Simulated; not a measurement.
# BaGaTe6 (element-swapped structure): how the settings move a single-point run

Aim: see which settings change the result for BaGaTe6 (element-swapped structure), by how much, and at what cost.

Method: reference: DFT PBE, plane waves, PAW, scalar-relativistic, no spin polarisation.

## Step 1: The system as given

Symmetry: R-3m, No. 166, trigonal system. The conventional cell has a = 9.272 Å, b = 9.272 Å, c = 9.047 Å, α = 90.00°, β = 90.00°, γ = 120.00°. Around Ga (site symmetry -3m) lie 6 Te at 2.22 Å. Ba (site symmetry -3m) is surrounded by 12 Te at 3.55 to 3.72 Å. Te (site symmetry m) is surrounded by 1 Ga at 2.22 Å.

Coordinates:

```xyz
8
Lattice="6.1442 0.0000 0.0000 -0.8519 6.0849 0.0000 -0.8519 -0.9795 6.0055" Properties=species:S:1:pos:R:3 pbc="T T T"
Ga    0.0000    0.0000    0.0000
Ba    2.2202    2.5527    3.0028
Te    3.8756    4.4561    0.5105
Te   -0.7488    3.8086    4.4801
Te    3.8756   -0.2135    4.4801
Te    0.5647    0.6493    5.4950
Te    0.5647    5.3189    1.5254
Te    5.1892    1.2968    1.5254
```

## Step 2: The reference run

input.yaml

```yaml
crystal:
  lattice:
    - [6.144219, 0.0, 0.0]
    - [-0.851925, 6.084872, 0.0]
    - [-0.851925, -0.979505, 6.005515]
  atoms:
    - { symbol: Ga, position: [0.0, 0.0, 0.0] }
    - { symbol: Ba, position: [0.5, 0.5, 0.5] }
    - { symbol: Te, position: [0.746, 0.746, 0.085] }
    - { symbol: Te, position: [0.085, 0.746, 0.746] }
    - { symbol: Te, position: [0.746, 0.085, 0.746] }
    - { symbol: Te, position: [0.254, 0.254, 0.915] }
    - { symbol: Te, position: [0.254, 0.915, 0.254] }
    - { symbol: Te, position: [0.915, 0.254, 0.254] }
  symmetry: { tolerance: 0.0003 }
kpoints:
  mp_grid: { grid: [3, 3, 3], shift: [0, 0, 0] }
magnetization:
  spin_polarized: false
scf:
  occupations: { method: fermi_dirac }
hamiltonian:
  pseudopotentials: { kind: paw }
  xc: pbe
basis:
  ecutwfc: 420
output:
  forces: true
  stress: true
  eigenvalues: true
```

The run is started by

```console
dft run input.yaml --threads 1 --pin off --max-ram 2560MiB --backend cpu --events-out ev --progress --plain --runs-dir out
```

The program printed, shortened:

```text
Warning: crystal.lattice misses the space group found at crystal.symmetry.tolerance 3.0e-4 in a digit that the deck types, which is why this is a warning: making the lattice exact moves one of its numbers by a whole unit of that number's last typed decimal, or more. The operation that it [...]
Warning: RAYON_NUM_THREADS=1 ignored (pool sized by the plan → 1); use --threads N
[...]
Pseudopotentials: kind: paw
Pseudopotential: Ga, paw, valence charge 13, recommended cutoff 420 eV (normal), Ga.paw
Pseudopotential: Ba, paw, valence charge 10, recommended cutoff 420 eV (normal), Ba.paw
Pseudopotential: Te, paw, valence charge 16, recommended cutoff 420 eV (normal), Te.paw
Functional definition: PBE
[...]
Crystal: 8 atoms, lattice volume = 224.527 Å³
Basis set: ecut = 420 eV, 4391 PW (Γ), exchange–correlation on 90×90×90 points (8 copies of the dense FFT grid, shifted against one another)
Bands: 72, of which v1, the nominal top of the filled ones, is band 60 counted from 1 (59 counted from 0)
Symmetry: 12 space group operations
Space group: R-3m (ITA 166), of the structure as read, at distance tolerance 1.8e-3 Å
k-points: 6 of 27
[...]
SCF iter   1: F=—  HF=-51603.747049 eV  |F-HF|=—  |Δ(HF+E_count)|=         —  Δρ=3.29e-3  dr2=5.37e-2  ethr=1.77e-3  ⟨swp⟩=9.7  Hψ=2001  notcnv=0  defer=4
[...]
SCF iter   9: F=-51603.740152 eV  HF=-51603.740152 eV  |F-HF|=3.09e-8  |Δ(HF+E_count)|=   2.36e-8  Δρ=2.77e-6  dr2=5.50e-8  ethr=8.40e-11  ⟨swp⟩=13.3  Hψ=2313  notcnv=0
[...]
SCF converged after 9 iterations
Free energy (F): -51603.740152 eV
[...]
E sigma→0 (E₀):  -51603.648972 eV
Entropy (-TS):   -0.182360 eV (-22.795 meV/atom)
Fermi energy:    11.107893 eV
[...]
--- Forces (eV/Å), atoms counted from 1 ---
  atom   1  Ga     0.00000000    -0.00000000     0.00000000
  atom   2  Ba    -0.00000000     0.00000000    -0.00000000
  atom   3  Te    -5.78593893    -6.65244333     1.88698676
  atom   4  Te     3.70716454    -5.32334495    -6.26192785
  atom   5  Te    -5.78593893     2.93324708    -6.26193125
  atom   6  Te     5.78593893     6.65244333    -1.88698676
  atom   7  Te     5.78593893    -2.93324708     6.26193125
  atom   8  Te    -3.70716454     5.32334495     6.26192785
[...]
--- Stress (GPa, compression-positive) ---
       29.108478      -0.218225      -0.256701
       -0.218225      29.047372      -0.295145
       -0.256701      -0.295145      28.951096
  P = ⅓ Tr σ = 29.0356 GPa (290.356 kbar)
--- Band table (eV; the first three rows and the last of 6) ---
[...]
```

Run time: 8.3 s. Hardware: 1 thread of Intel Xeon Platinum 8259CL at 2.50GHz (Skylake/Cascade Lake), shared host; peak memory 0.66 GiB.

## Step 3: Variant: occupations.method cold, occupations.width 0.15, dispersion d4

Changes to input.yaml since step 2:

```diff
@@ -20,3 +20,3 @@
 scf:
-  occupations: { method: fermi_dirac }
+  occupations: { method: cold, width: 0.15 }
 hamiltonian:
@@ -24,2 +24,3 @@
   xc: pbe
+  dispersion: d4
 basis:
```

The run is started by

```console
dft run input.yaml --threads 1 --pin off --max-ram 2560MiB --backend cpu --events-out ev --progress --plain --runs-dir out
```

The program printed, shortened:

```text
Warning: crystal.lattice misses the space group found at crystal.symmetry.tolerance 3.0e-4 in a digit that the deck types, which is why this is a warning: making the lattice exact moves one of its numbers by a whole unit of that number's last typed decimal, or more. The operation that it [...]
Warning: RAYON_NUM_THREADS=1 ignored (pool sized by the plan → 1); use --threads N
[...]
[... 5 set-up lines as earlier in the session ...]
[...]
Crystal: 8 atoms, lattice volume = 224.527 Å³
Basis set: ecut = 420 eV, 4391 PW (Γ), exchange–correlation on 90×90×90 points (8 copies of the dense FFT grid, shifted against one another)
Bands: 72, of which v1, the nominal top of the filled ones, is band 60 counted from 1 (59 counted from 0)
[... 2 set-up lines as earlier in the session ...]
k-points: 6 of 27
[...]
WARN: dispersion: an atom stands within reach of a switch of its C6 between two reference coordination numbers of its element: through that C6 alone, e_disp changes by 0.025 eV or more while the distances to its neighbours run over a stretch of 0.05 Å that contains this geometry (sites [...]
SCF converged after 8 iterations
Stability not checked: this state was not tested for a lower state beside it, because cold or Methfessel-Paxton smearing, or corrected tetrahedra, fill the levels in a way that the test cannot read (fill_not_monotonic; see scf.lower_state_search)
Free energy (F): -51607.711907 eV
[...]
E sigma→0 (E₀):  -51607.716437 eV
Entropy (-TS):   0.013591 eV (1.699 meV/atom)
Fermi energy:    11.085832 eV
[...]
--- Forces (eV/Å), atoms counted from 1 ---
  atom   1  Ga    -0.00000000     0.00000000     0.00000000
  atom   2  Ba    -0.00000000    -0.00000000     0.00000000
  atom   3  Te    -5.60054170    -6.43928083     2.08192284
  atom   4  Te     3.83801158    -5.11781984    -6.02016569
  atom   5  Te    -5.60054170     3.09132736    -6.02016906
  atom   6  Te     5.60054170     6.43928083    -2.08192284
  atom   7  Te     5.60054170    -3.09132736     6.02016906
  atom   8  Te    -3.83801158     5.11781984     6.02016569
[...]
--- Stress (GPa, compression-positive) ---
       29.797965       0.517952       0.609274
        0.517952      29.942999       0.700520
        0.609274       0.700520      30.171510
  P = ⅓ Tr σ = 29.9708 GPa (299.708 kbar)
--- Band table (eV; the first three rows and the last of 6) ---
[...]
```

Run time: 7.7 s. Hardware: 1 thread of Intel Xeon Platinum 8259CL at 2.50GHz (Skylake/Cascade Lake), shared host; peak memory 0.65 GiB.

The energy moves by -508.4 meV/atom, nearly all of it the dispersion term itself (-507.7 meV/atom); that offset belongs to the model and is no gain or loss of stability; the pressure goes from 29.0 to 30.0 GPa and the largest force goes from 9.02 to 8.78 eV/Å.

## Step 4: Changing settings: xc r2scan

Changes to input.yaml since step 2:

```diff
@@ -23,3 +23,3 @@
   pseudopotentials: { kind: paw }
-  xc: pbe
+  xc: r2scan
 basis:
```

The run is started by

```console
dft run input.yaml --threads 1 --pin off --max-ram 2560MiB --backend cpu --events-out ev --progress --plain --runs-dir out
```

The program printed, shortened:

```text
Warning: crystal.lattice misses the space group found at crystal.symmetry.tolerance 3.0e-4 in a digit that the deck types, which is why this is a warning: making the lattice exact moves one of its numbers by a whole unit of that number's last typed decimal, or more. The operation that it [...]
Warning: basis.ecutwfc = 420 eV is below the records' recommended 500 eV, and the density's cutoff is lower with it unless basis.ecutrho_ratio is high enough to keep the records' density cutoff: compare with a run at a higher cutoff
Warning: RAYON_NUM_THREADS=1 ignored (pool sized by the plan → 1); use --threads N
[...]
[... 1 set-up line as earlier in the session ...]
Pseudopotential: Ga, paw, valence charge 13, recommended cutoff 500 eV (meta_gga), Ga.paw
Pseudopotential: Ba, paw, valence charge 10, recommended cutoff 500 eV (meta_gga), Ba.paw
Pseudopotential: Te, paw, valence charge 16, recommended cutoff 500 eV (meta_gga), Te.paw
Functional definition: r2SCAN
[...]
Crystal: 8 atoms, lattice volume = 224.527 Å³
Basis set: ecut = 420 eV, 4391 PW (Γ), exchange–correlation on 180×180×180 points (64 copies of the dense FFT grid, shifted against one another)
[...]
k-points: 6 of 27
[...]
SCF iter   1: F=—  HF=-51715.458615 eV  |F-HF|=—  |Δ(HF+E_count)|=         —  Δρ=4.34e-3  dr2=4.40e-2  dr2_τ=5.40e-2  ethr=1.77e-3  ⟨swp⟩=8.7  Hψ=1993  notcnv=0  defer=10
[...]
SCF iter   8: F=-51715.639060 eV  HF=-51715.639060 eV  |F-HF|=2.11e-8  |Δ(HF+E_count)|=   2.50e-7  Δρ=4.52e-6  dr2=7.21e-8  dr2_τ=6.01e-10  ethr=8.40e-11  ⟨swp⟩=13.3  Hψ=2599  notcnv=0
[...]
SCF converged after 8 iterations
Free energy (F): -51715.639060 eV
[...]
E sigma→0 (E₀):  -51715.550697 eV
Entropy (-TS):   -0.176726 eV (-22.091 meV/atom)
Fermi energy:    11.015249 eV
[...]
--- Forces (eV/Å), atoms counted from 1 ---
  atom   1  Ga    -0.00000000     0.00000000     0.00000000
  atom   2  Ba     0.00000000    -0.00000000    -0.00000000
  atom   3  Te    -5.79087061    -6.65811358     1.88095297
  atom   4  Te     3.70285470    -5.32892813    -6.26849543
  atom   5  Te    -5.79087061     2.92820474    -6.26849883
  atom   6  Te     5.79087061     6.65811358    -1.88095297
  atom   7  Te     5.79087061    -2.92820474     6.26849883
  atom   8  Te    -3.70285470     5.32892813     6.26849543
[...]
--- Stress (GPa, compression-positive) ---
       29.188285      -0.165214      -0.194343
       -0.165214      29.142022      -0.223448
       -0.194343      -0.223448      29.069133
  P = ⅓ Tr σ = 29.1331 GPa (291.331 kbar)
--- Band table (eV; the first three rows and the last of 6) ---
[...]
```

Run time: 15 s. Hardware: 1 thread of Intel Xeon Platinum 8259CL at 2.50GHz (Skylake/Cascade Lake), shared host; peak memory 1 GiB.

A change of functional puts the total energy on another scale; pressure, gap, moments and forces, where computed, barely move. The cutoff is under what these potentials recommend, as the log warns, so basis error is mixed in. Cost: 8 SCF cycles against 9, 15 s against 8.3 s.

## Step 5: Variant: scf.algorithm direct_min, eigensolver.kind davidson

Changes to input.yaml since step 2:

```diff
@@ -21,2 +21,4 @@
   occupations: { method: fermi_dirac }
+  algorithm: direct_min
+  eigensolver: { kind: davidson }
 hamiltonian:
```

The run is started by

```console
dft run input.yaml --threads 1 --pin off --max-ram 2560MiB --backend cpu --events-out ev --progress --plain --runs-dir out
```

The program printed, shortened:

```text
Warning: crystal.lattice misses the space group found at crystal.symmetry.tolerance 3.0e-4 in a digit that the deck types, which is why this is a warning: making the lattice exact moves one of its numbers by a whole unit of that number's last typed decimal, or more. The operation that it [...]
Warning: RAYON_NUM_THREADS=1 ignored (pool sized by the plan → 1); use --threads N
[...]
[... 5 set-up lines as earlier in the session ...]
[...]
Crystal: 8 atoms, lattice volume = 224.527 Å³
Basis set: ecut = 420 eV, 4391 PW (Γ), exchange–correlation on 90×90×90 points (8 copies of the dense FFT grid, shifted against one another)
Bands: 72, of which v1, the nominal top of the filled ones, is band 60 counted from 1 (59 counted from 0)
[... 1 set-up line as earlier in the session ...]
[...]
SCF converged after 5 iterations
Stability not checked: this state was not tested for a lower state beside it, because a direct minimisation reached the state, and no test of it is asked (direct_minimisation; see scf.lower_state_search)
Free energy (F): -51603.740152 eV
[...]
E sigma→0 (E₀):  -51603.648970 eV
Entropy (-TS):   -0.182364 eV (-22.796 meV/atom)
Fermi energy:    11.107889 eV
[...]
--- Forces (eV/Å), atoms counted from 1 ---
  atom   1  Ga     0.00000000     0.00000000     0.00000000
  atom   2  Ba     0.00000000     0.00000000    -0.00000000
  atom   3  Te    -5.78592667    -6.65242923     1.88696526
  atom   4  Te     3.70713957    -5.32333605    -6.26191739
  atom   5  Te    -5.78592667     2.93322358    -6.26192079
  atom   6  Te     5.78592667     6.65242923    -1.88696526
  atom   7  Te     5.78592667    -2.93322358     6.26192079
  atom   8  Te    -3.70713957     5.32333605     6.26191739
[...]
--- Stress (GPa, compression-positive) ---
       29.108513      -0.218164      -0.256629
       -0.218164      29.047424      -0.295062
       -0.256629      -0.295062      28.951174
  P = ⅓ Tr σ = 29.0357 GPa (290.357 kbar)
--- Band table (eV; the first three rows and the last of 6) ---
[...]
```

Wall time 21 s (1 thread of Intel Xeon Platinum 8259CL at 2.50GHz (Skylake/Cascade Lake), shared host); peak memory 0.79 GiB.

With the changed solver the energy agrees within 0.5 meV/atom. Cost: 5 SCF cycles against 9, 21 s against 8.3 s.

## Step 6: Changed: occupations.method tetrahedron_uncorrected, xc revpbe

Changes to input.yaml since step 2:

```diff
@@ -20,6 +20,6 @@
 scf:
-  occupations: { method: fermi_dirac }
+  occupations: { method: tetrahedron_uncorrected }
 hamiltonian:
   pseudopotentials: { kind: paw }
-  xc: pbe
+  xc: revpbe
 basis:
@@ -30 +30,5 @@
   eigenvalues: true
+  write_density: true
+  write_potential: true
+  elf: true
+  volumetric_format: npy
```

The run is started by

```console
dft run input.yaml --threads 1 --pin off --max-ram 2560MiB --backend cpu --events-out ev --progress --plain --runs-dir out
```

The program printed, shortened:

```text
Warning: crystal.lattice misses the space group found at crystal.symmetry.tolerance 3.0e-4 in a digit that the deck types, which is why this is a warning: making the lattice exact moves one of its numbers by a whole unit of that number's last typed decimal, or more. The operation that it [...]
Warning: RAYON_NUM_THREADS=1 ignored (pool sized by the plan → 1); use --threads N
band count auto-derived: 74 (N_el = 119.0; filled up to band 60; 72 by the electrons, moments and atoms)
[...]
[... 4 set-up lines as earlier in the session ...]
Functional definition: revPBE
[...]
Crystal: 8 atoms, lattice volume = 224.527 Å³
Basis set: ecut = 420 eV, 4391 PW (Γ), exchange–correlation on 90×90×90 points (8 copies of the dense FFT grid, shifted against one another)
[...]
SCF iter   9: F=-51651.753485 eV  HF=-51651.753485 eV  |F-HF|=2.11e-10  |Δ(HF+E_count)|=   7.75e-8  Δρ=1.95e-6  dr2=1.81e-8  ethr=8.40e-11  ⟨swp⟩=14.7  Hψ=3476  notcnv=0
[...]
SCF converged after 9 iterations
Free energy (F): -51651.753485 eV
[...]
E sigma→0 (E₀):  -51651.753485 eV
Entropy (-TS):   -0.013488 eV (-1.686 meV/atom)
Fermi energy:    11.159701 eV
[...]
--- Forces (eV/Å), atoms counted from 1 ---
  atom   1  Ga     0.00000000     0.00000000     0.00000000
  atom   2  Ba    -0.00000000     0.00000000    -0.00000000
  atom   3  Te    -5.84570166    -6.72115613     1.94773555
  atom   4  Te     3.78578248    -5.37268352    -6.31996552
  atom   5  Te    -5.84570166     3.00426458    -6.31996897
  atom   6  Te     5.84570166     6.72115613    -1.94773555
  atom   7  Te     5.84570166    -3.00426458     6.31996897
  atom   8  Te    -3.78578248     5.37268352     6.31996552
[...]
--- Stress (GPa, compression-positive) ---
       30.430860      -0.306155      -0.360134
       -0.306155      30.345132      -0.414068
       -0.360134      -0.414068      30.210062
  P = ⅓ Tr σ = 30.3287 GPa (303.287 kbar)
--- Band table (eV; the first three rows and the last of 6) ---
[...]
```

Run time: 9.2 s. Hardware: 1 thread of Intel Xeon Platinum 8259CL at 2.50GHz (Skylake/Cascade Lake), shared host; peak memory 0.65 GiB.

Total energies don't compare across a change of functional; the pressure goes from 29.0 to 30.3 GPa and the largest force goes from 9.02 to 9.12 eV/Å. The smearing changed too.

## Step 7: All runs together

```csv
run,ending,energy change,pressure (GPa),gap (eV),force (eV/Å),cycles,time
reference,converged,0,29.0,0.00,9.02,9,8.3 s
"1: occupations.method cold, occupations.width 0.15, dispersion d4",converged,-508.4 meV/atom (σ→0) (offset of the dispersion model),30.0,0.00,8.78,8,7.7 s
2: xc r2scan,converged,not comparable,29.1,0.00,9.02,8,15 s
"3: scf.algorithm direct_min, eigensolver.kind davidson",converged,0.0 meV/atom,29.0,0.00,9.02,5,21 s
"4: occupations.method tetrahedron_uncorrected, xc revpbe",converged,not comparable,30.3,0.00,9.12,9,9.2 s
```

Times don't compare one to one where runs were asked for different outputs or read a saved state (see the inputs); cycles may leave out searches for a lower state.

Residual by cycle in the longest SCF loop of each run; runs are numbered as in the table. The quantity is the density residual dr2, in eV.

```csv
cycle,reference,run 1,run 2,run 3,run 4
1,0.0537,0.0641,0.044,0.0637,0.0541
2,0.0306,0.0345,0.0186,0.0164,0.0328
3,0.00148,0.00131,0.00546,2.8e-4,9.1e-4
4,4.4e-4,3.0e-4,2.8e-4,2.2e-6,3.7e-4
5,1.7e-4,3.5e-5,4.4e-5,2.0e-8,1.4e-4
6,4.4e-5,4.5e-6,3.7e-6,-,2.6e-5
7,7.3e-6,1.8e-7,5.3e-7,-,2.3e-6
8,3.3e-7,6.1e-9,7.2e-8,-,1.4e-7
9,5.5e-8,-,-,-,1.8e-8
```

«scf.algorithm direct_min, eigensolver.kind davidson» leaves the energy as it was. Run 2 ran under the cutoff that the potentials recommend, as the log warns, so basis error is mixed into its values. The structure is not at rest: the sound run finds 29 GPa, so these are no properties of the relaxed crystal. 

Caveats on the reference run: it is run without spin, though an odd electron count or open d shells could carry moments; its mesh is coarse for a cell with so small a gap or none; the structure is made up and not relaxed.
